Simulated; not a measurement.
# Si16RuO4F4: the cost of one run

Computed with an electronic-structure code (DFT PBE+D3(BJ), scalar-relativistic, plane waves, PAW, unless a step's input says otherwise).

1 further run of the same task is left out (set aside as unsound or not needed).

### 1 The structure to begin with

The structure is trigonal, space group P3m1 (No. 156). Conventional cell: a = 3.834 Å, b = 3.834 Å, c = 21.537 Å, α = 90.00°, β = 90.00°, γ = 120.00°. Si (site symmetry 3m) is surrounded by 1 F at 1.62 Å. Si (site symmetry 3m) has 4 Si at 2.35 to 2.37 Å as nearest neighbours. Si (site symmetry 3m) is surrounded by 4 Si at 2.32 to 2.37 Å. Around Si (site symmetry 3m) lie 3 Si at 2.32 Å. F (site symmetry 3m) is surrounded by 1 Si at 1.62 Å.

As a file:

```
CELL_PARAMETERS angstrom
7.66719 0.00000 0.00000
-3.83359 6.63998 0.00000
0.00000 0.00000 21.53715
ATOMIC_POSITIONS crystal
Si 0.66667 0.33333 0.44688
Si 0.66667 0.83333 0.44688
Si 0.16667 0.33333 0.44688
Si 0.16667 0.83333 0.44688
Si 0.50000 0.50000 0.48321
Si 0.50000 0.00000 0.48321
Si 0.00000 0.50000 0.48321
Si 0.00000 0.00000 0.48321
Si 0.00000 0.50000 0.59340
Si 0.00000 0.00000 0.59340
Si 0.50000 0.50000 0.59340
Si 0.50000 0.00000 0.59340
Si 0.83333 0.66667 0.62505
Si 0.83333 0.16667 0.62505
Si 0.33333 0.66667 0.62505
Si 0.33333 0.16667 0.62505
F 0.66667 0.33333 0.37164
F 0.66667 0.83333 0.37164
F 0.16667 0.33333 0.37164
F 0.16667 0.83333 0.37164
```

Planes are indexed in the bulk's conventional cell (Fd-3m (No. 227)), a = 5.422 Å, b = 5.422 Å, c = 5.422 Å, α = 90.00°, β = 90.00°, γ = 90.00°.

It is a (111) slab, 3.9 Å thick as cut, with 16 Å of vacuum, in a 2×2 surface cell; its outer planes are Si (top) and Si (bottom). An earlier relaxation, lower half held, gave -13407.3794 eV, work function 4.75 eV (top face), 6.60 eV (bottom face), dipole along +c 0.520 e·Å per cell.

### 2 RuO4, tilted, over a bridge (Si-Si) site

File input.yaml:

```yaml
crystal:
  lattice:
    - [7.6671877233, 0.0, 0.0]
    - [-3.8335938617, 6.639979344, 0.0]
    - [0.0, 0.0, 25.8606453509]
  atoms:
    - { symbol: Si, position: [0.6666666667, 0.3333333333, 0.3721678198] }
    - { symbol: Si, position: [0.6666666667, 0.8333333333, 0.3721678198] }
    - { symbol: Si, position: [0.1666666667, 0.3333333333, 0.3721678198] }
    - { symbol: Si, position: [0.1666666667, 0.8333333333, 0.3721678198] }
    - { symbol: Si, position: [0.5, 0.5, 0.4024272763] }
    - { symbol: Si, position: [0.5, 0.0, 0.4024272763] }
    - { symbol: Si, position: [0.0, 0.5, 0.4024272763] }
    - { symbol: Si, position: [0.0, 0.0, 0.4024272763] }
    - { symbol: Si, position: [0.0, 0.5, 0.494192076] }
    - { symbol: Si, position: [0.0, 0.0, 0.494192076] }
    - { symbol: Si, position: [0.5, 0.5, 0.494192076] }
    - { symbol: Si, position: [0.5, 0.0, 0.494192076] }
    - { symbol: Si, position: [0.8333333333, 0.6666666667, 0.5205551076] }
    - { symbol: Si, position: [0.8333333333, 0.1666666667, 0.5205551076] }
    - { symbol: Si, position: [0.3333333333, 0.6666666667, 0.5205551076] }
    - { symbol: Si, position: [0.3333333333, 0.1666666667, 0.5205551076] }
    - { symbol: F, position: [0.6666666667, 0.3333333333, 0.3095087382] }
    - { symbol: F, position: [0.6666666667, 0.8333333333, 0.3095087382] }
    - { symbol: F, position: [0.1666666667, 0.3333333333, 0.3095087382] }
    - { symbol: F, position: [0.1666666667, 0.8333333333, 0.3095087382] }
    - { symbol: Ru, position: [0.1711675667, 0.3589828153, 0.634840732] }
    - { symbol: O, position: [-0.0090509227, 0.3059631555, 0.6807792607] }
    - { symbol: O, position: [0.0833333333, 0.1666666667, 0.590932315] }
    - { symbol: O, position: [0.3836612499, 0.385363639, 0.6637379227] }
    - { symbol: O, position: [0.2267164749, 0.5779230841, 0.6039134295] }
basis:
  ecutwfc: 420
kpoints:
  mp_grid: { grid: [3, 3, 1] }
hamiltonian:
  xc: pbe
  dispersion: d3bj
scf:
  occupations: { method: gaussian, width: 0.05 }
output:
  forces: true
  eigenvalues: true
  write_density: true
  write_potential: true
  elf: true
  volumetric_format: npy
relax:
  adjacent_minimum: "off"
  f_tol: 0.04
  max_steps: 100
  constraints: [{ sites: [0, 1, 2, 3, 4, 5, 6, 7] }]
efield:
  axis: 3
  dipole_correction: true
  ramp_width: 0.04
```

The run is started by

```sh
dft run input.yaml --threads 4 --pin off --max-ram 10240MiB --backend cpu --events-out ev --progress --plain --runs-dir out
```

What time and memory should one allow on 4 threads of Intel Xeon at 2.70GHz, shared host?

About 12 min, with a peak of 2.8 GiB.
